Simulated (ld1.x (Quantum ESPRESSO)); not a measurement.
**Pseudopotential generation for Nd: PAW, PBE**

Aim: build the potential from the settings below, then test how well it stands in for the atom: other configurations, scattering, ghost states and the plane-wave cutoff that it needs.

Method: ld1.x (Quantum ESPRESSO) 7.5, PBE, scalar-relativistic.

## 1. Starting point

Typed settings, in words:

```json
{"element": "neodymium (Nd, Z = 60)", "type": "PAW", "frozen core": "[Kr] 4d10", "valence charge": "14", "reference configuration": "4f4 5s2 5p6 5d0 6s2 6p0", "partial waves": "5s (bound): rcut 2.15, rcutus 2.35 bohr; 6s (bound): rcut 2.15, rcutus 2.35 bohr; 5p (bound): rcut 2.35, rcutus 2.55 bohr; 6p (bound, empty): rcut 2.35, rcutus 2.55 bohr; 5d (bound, empty): rcut 2.55, rcutus 3.25 bohr; 5d channel at 0.25 Ry: rcut 2.55, rcutus 3.25 bohr; 4f (bound): rcut 1.10, rcutus 1.35 bohr; 4f channel at 2.95 Ry: rcut 1.10, rcutus 1.35 bohr", "local potential": "all-electron potential smoothed inside 1.20 bohr (lloc = -2)", "core correction": "Bessel-smoothed model core inside 0.85 bohr", "augmentation charge": "PSQ, radius 1.05 bohr"}
```

The outer shells as boxes (Hund's rule for the drawing; the calculation is spin-unpolarised):

```
[Kr] core
4d [↑↓][↑↓][↑↓][↑↓][↑↓]
4f [↑ ][↑ ][↑ ][↑ ][  ][  ][  ]
5s [↑↓]
5p [↑↓][↑↓][↑↓]
5d [  ][  ][  ][  ][  ]
6s [↑↓]
6p [  ][  ][  ]
```

An earlier all-electron run gives the scale for the radii.

All-electron outer shells of the reference configuration (PBE, scalar-relativistic, ld1.x):

```
shell  level (eV)  outermost node (bohr)  outermost maximum (bohr)
   4p     -225.97                   0.32                      0.59
   4d     -116.67                   0.29                      0.62
   5s      -40.46                   0.72                      1.32
   5p      -22.09                   0.77                      1.50
   6s       -3.50                   1.77                      3.78
   5d       -1.92                   0.88                      2.24
   4f       -1.75                      –                      0.67
   6p       -1.23                   2.14                      5.04
```

## 2. The generation run

The input, Nd.in:

```
 &input
   title='Nd', zed=60., rel=1, dft='PBE', iswitch=3,
   config='[Xe] 4f4 5d0 6s2 6p0',
   nld=4, rlderiv=3.55, eminld=-5.0, emaxld=5.0, deld=0.02
 /
 &inputp
   pseudotype=3, lpaw=.true., tm=.true., lloc=-2, rcloc=1.20,
   nlcc=.true., new_core_ps=.true., rcore=0.85,
   which_augfun='PSQ', rmatch_augfun=1.05,
   file_pseudopw='Nd.UPF', file_wfcaegen='ae.wfc', file_wfcncgen='nc.wfc', file_beta='beta', file_chi='chi', file_wfcusgen='us.wfc'
 /
8
5S  1  0   2.00   0.00  2.15  2.35  0.0
6S  2  0   2.00   0.00  2.15  2.35  0.0
5P  2  1   6.00   0.00  2.35  2.55  0.0
6P  3  1   0.00   0.00  2.35  2.55  0.0
5D  3  2   0.00   0.00  2.55  3.25  0.0
5D  3  2   0.00   0.25  2.55  3.25  0.0
4F  4  3   4.00   0.00  1.10  1.35  0.0
4F  4  3   0.00   2.95  1.10  1.35  0.0
 &test
   configts(1)='4f4 5s2 5p6 5d0 6s2 6p0'
 /
```

Command:

```sh
ld1.x < Nd.in > Nd.out
```

What the program wrote to Nd.out (without the banner and most projector matrices):

```text
     Program LD1 v.7.5
     --------------------------- All-electron run ----------------------------

     Nd
     scalar relativistic calculation

     atomic number is 60.00
     dft =PBE   lsd =0 sic =0 latt =0  beta=0.20 tr2=1.0E-14
     Exchange-correlation= PBE
                           (   1   4   3   4   0   0   0)
     mesh =1257 r(mesh) = 100.04854 a.u. xmin = -7.00 dx = 0.01250
     1 Ry =  13.60569312 eV, c = 137.03599908

     n l     nl                  e(Ry)          e(Ha)          e(eV)
     1 0     1S 1( 2.00)     -3190.1189     -1595.0594    -43403.7785
     2 0     2S 1( 2.00)      -515.9784      -257.9892     -7020.2431
     2 1     2P 1( 6.00)      -461.2298      -230.6149     -6275.3515
     3 0     3S 1( 2.00)      -111.9436       -55.9718     -1523.0700
     3 1     3P 1( 6.00)       -94.6801       -47.3401     -1288.1884
     4 0     4S 1( 2.00)       -22.2614       -11.1307      -302.8824
     4 1     4P 1( 6.00)       -16.6084        -8.3042      -225.9694
     3 2     3D 1(10.00)       -70.7413       -35.3706      -962.4844
     5 0     5S 1( 2.00)        -2.9740        -1.4870       -40.4628
     5 1     5P 1( 6.00)        -1.6235        -0.8117       -22.0885
     4 2     4D 1(10.00)        -8.5754        -4.2877      -116.6739
     4 3     4F 1( 4.00)        -0.1287        -0.0644        -1.7511
     5 2     5D 1( 0.00)        -0.1409        -0.0705        -1.9173
     6 0     6S 1( 2.00)        -0.2574        -0.1287        -3.5017
     6 1     6P 1( 0.00)        -0.0905        -0.0453        -1.2318

     final scf error:  2.0E-15 reached in  33 iterations

     Etot =  -19247.976099 Ry,   -9623.988049 Ha, -261882.056035 eV

     Ekin =   20487.125564 Ry,   10243.562782 Ha,  278741.543393 eV
     Encl =  -46749.361189 Ry,  -23374.680594 Ha, -636057.462031 eV
     Eh   =    7458.516287 Ry,    3729.258143 Ha,  101478.283748 eV
     Exc  =    -444.256760 Ry,    -222.128380 Ha,   -6044.421145 eV

     normalization and overlap integrals

     s(1S/1S) =  1.000000  <r> =   0.0236  <r2> =    0.0008  r(max) =   0.0151
     s(2S/2S) =  1.000000  <r> =   0.1010  <r2> =    0.0120  r(max) =   0.0857
     s(2P/2P) =  1.000000  <r> =   0.0888  <r2> =    0.0096  r(max) =   0.0693
     s(3S/3S) =  1.000000  <r> =   0.2663  <r2> =    0.0810  r(max) =   0.2449
     s(3P/3P) =  1.000000  <r> =   0.2645  <r2> =    0.0811  r(max) =   0.2389
     s(4S/4S) =  1.000000  <r> =   0.6073  <r2> =    0.4161  r(max) =   0.5659
     s(4P/4P) =  1.000000  <r> =   0.6431  <r2> =    0.4703  r(max) =   0.5875
     s(3D/3D) =  1.000000  <r> =   0.2417  <r2> =    0.0688  r(max) =   0.1956
     s(5S/5S) =  1.000000  <r> =   1.4729  <r2> =    2.4409  r(max) =   1.3240
     s(5P/5P) =  1.000000  <r> =   1.7289  <r2> =    3.3995  r(max) =   1.5003
     s(4D/4D) =  1.000000  <r> =   0.7070  <r2> =    0.5802  r(max) =   0.6176
     s(4F/4F) =  1.000001  <r> =   1.1296  <r2> =    1.8440  r(max) =   0.6657
     s(5D/5D) =  1.000000  <r> =   3.3226  <r2> =   13.7749  r(max) =   2.2382
     s(6S/6S) =  1.000000  <r> =   4.4360  <r2> =   22.3352  r(max) =   3.7835
     s(6P/6P) =  1.000000  <r> =   6.1391  <r2> =   43.2793  r(max) =   5.0438

     ------------------------ End of All-electron run ------------------------

     --------------------- Generating PAW atomic setup --------------------

      Generating local potential from pseudized AE potential:
      Matching radius rcloc =   1.2000
      Enforcing V''(0)=0 (lloc=-2)

      Local pseudo, rcloc= 1.198 Estimated cut-off energy=    22.08 Ry

      Computing core charge for nlcc:

       r > 0.85 : true rho core
      Core charge pseudized with two Bessel functions
      Integrated core pseudo-charge :  26.97
      Wfc-us  5S rcutus= 2.353  Estimated cut-off energy=     9.96 Ry
      Wfc-us  6S rcutus= 2.353  Estimated cut-off energy=    19.99 Ry
      Wfc-us  5P rcutus= 2.536  Estimated cut-off energy=    13.11 Ry
      Wfc-us  6P rcutus= 2.536  Estimated cut-off energy=    23.54 Ry
      Wfc-us  5D rcutus= 3.257  Estimated cut-off energy=    10.74 Ry
      Wfc-us  5D rcutus= 3.257  Estimated cut-off energy=    12.97 Ry
      Wfc-us  4F rcutus= 1.358  Estimated cut-off energy=    85.28 Ry
      Wfc-us  4F rcutus= 1.358  Estimated cut-off energy=   143.19 Ry

     Required augmentation: PSQ   radius:    1.050000

     Q pseudized with Bessel functions
     Expected ecutrho=     515.5079 due to l1=  3   l2=  3

     Estimated PAW energy = -536.963303 Ryd

     The PAW screened D coefficients
    11.09400     5.21793     0.00000     0.00000     0.00000     0.00000
     0.00000     0.00000
     5.21793     2.37165     0.00000     0.00000     0.00000     0.00000
     0.00000     0.00000
     0.00000     0.00000     1.98977     1.01369     0.00000     0.00000
     0.00000     0.00000
     0.00000     0.00000     1.01369     0.40577     0.00000     0.00000
     0.00000     0.00000
     0.00000     0.00000     0.00000     0.00000     0.08283     0.08523
     0.00000     0.00000
     0.00000     0.00000     0.00000     0.00000     0.08523     0.08517
     0.00000     0.00000
     0.00000     0.00000     0.00000     0.00000     0.00000     0.00000
    -2.10741    -1.98500
     0.00000     0.00000     0.00000     0.00000     0.00000     0.00000
    -1.98500    -4.95255

     The PAW descreened D coefficients (US)
     2.00077     0.19115     0.00000     0.00000     0.00000     0.00000
     0.00000     0.00000
     0.19115    -0.24404     0.00000     0.00000     0.00000     0.00000
     0.00000     0.00000
     0.00000     0.00000     1.78118     0.15286     0.00000     0.00000
     0.00000     0.00000
     0.00000     0.00000     0.15286    -0.13464     0.00000     0.00000
     0.00000     0.00000
     0.00000     0.00000     0.00000     0.00000    -0.08076     1.05406
     0.00000     0.00000
     0.00000     0.00000     0.00000     0.00000     1.05406     0.66592
     0.00000     0.00000
     0.00000     0.00000     0.00000     0.00000     0.00000     0.00000
     5.00713     1.60841
     0.00000     0.00000     0.00000     0.00000     0.00000     0.00000
     1.60841    -4.41141

     ------------------- End of pseudopotential generation -------------------

     [... the all-electron block is printed once more ...]


     Computing logarithmic derivative in   3.53221
     Computing logarithmic derivative in   3.53221
     Computing the partial wave expansion
     R is outside the sphere for l=    0 j= 0.00
     R is outside the sphere for l=    0 j= 0.00
     R is outside the sphere for l=    1 j= 0.00
     R is outside the sphere for l=    1 j= 0.00
     R is outside the sphere for l=    2 j= 0.00
     R is outside the sphere for l=    2 j= 0.00
     R is outside the sphere for l=    3 j= 0.00
     R is outside the sphere for l=    3 j= 0.00

     ---------------------- Testing the pseudopotential ----------------------

     Nd
     scalar relativistic calculation

     atomic number is 60.00   valence charge is 14.00
     dft = SLA  PW   PBX  PBC   lsd =0 sic =0 latt =0  beta=0.20 tr2=1.0E-14
     mesh =1257 r(mesh) = 100.04854 xmin = -7.00 dx = 0.01250

     n l     nl             e AE (Ry)        e PS (Ry)    De AE-PS (Ry)
     4 3     4F   1( 4.00)       -0.12871       -0.12877        0.00006
     1 0     5S   1( 2.00)       -2.97396       -2.97404        0.00007
     2 1     5P   1( 6.00)       -1.62347       -1.62354        0.00007
     3 2     5D   1( 0.00)       -0.14092       -0.14103        0.00011
     2 0     6S   1( 2.00)       -0.25737       -0.25740        0.00003
     3 1     6P   1( 0.00)       -0.09054       -0.09057        0.00003

     eps = 7.8E-15  iter = 11

     Etot =  -19247.976099 Ry,   -9623.988049 Ha, -261882.056035 eV
     Etotps =  -536.963285 Ry,    -268.481642 Ha,   -7305.757668 eV

     Ekin =     221.082627 Ry,     110.541314 Ha,    3007.982381 eV
     Encl =    -415.052653 Ry,    -207.526327 Ha,   -5647.079030 eV
     Ehrt =     101.263666 Ry,      50.631833 Ha,    1377.762366 eV
     Ecxc =    -444.256925 Ry,    -222.128462 Ha,   -6044.423384 eV
     (Ecc =     -92.297605 Ry,     -46.148803 Ha,   -1255.772891 eV)

     ---------------------- End of pseudopotential test ----------------------
```

Run time: 2.9 s. Hardware: 1 thread of Neoverse-V1, shared host. This counts the later configuration tests of the new file too.

All-electron and pseudo partial waves u(r) = r·R(r), from the program's wave files:

| r (bohr) | 5d AE | 5d PS |
| --- | --- | --- |
| 0.163 | 0.1494 | 0.0008 |
| 0.325 | -0.0681 | 0.0063 |
| 0.488 | -0.2285 | 0.0204 |
| 0.650 | -0.1966 | 0.0459 |
| 0.813 | -0.0644 | 0.0842 |
| 0.975 | 0.0890 | 0.1341 |
| 1.138 | 0.2293 | 0.1941 |
| 1.300 | 0.3428 | 0.2598 |
| 1.463 | 0.4293 | 0.3274 |
| 1.625 | 0.4902 | 0.3913 |
| 1.788 | 0.5307 | 0.4482 |
| 1.950 | 0.5544 | 0.4938 |
| 2.113 | 0.5656 | 0.5268 |
| 2.275 | 0.5674 | 0.5463 |
| 2.438 | 0.5625 | 0.5535 |
| 2.600 | 0.5529 | 0.5505 |
| 2.763 | 0.5400 | 0.5402 |
| 2.925 | 0.5251 | 0.5256 |
| 3.088 | 0.5088 | 0.5090 |
| 3.250 | 0.4920 | 0.4920 |
| 3.413 | 0.4747 | 0.4747 |
| 3.575 | 0.4575 | 0.4575 |
| 3.738 | 0.4401 | 0.4401 |
| 3.900 | 0.4229 | 0.4229 |
| 4.063 | 0.4057 | 0.4057 |
| 4.225 | 0.3888 | 0.3888 |

(Continued in part 2 of 2.)
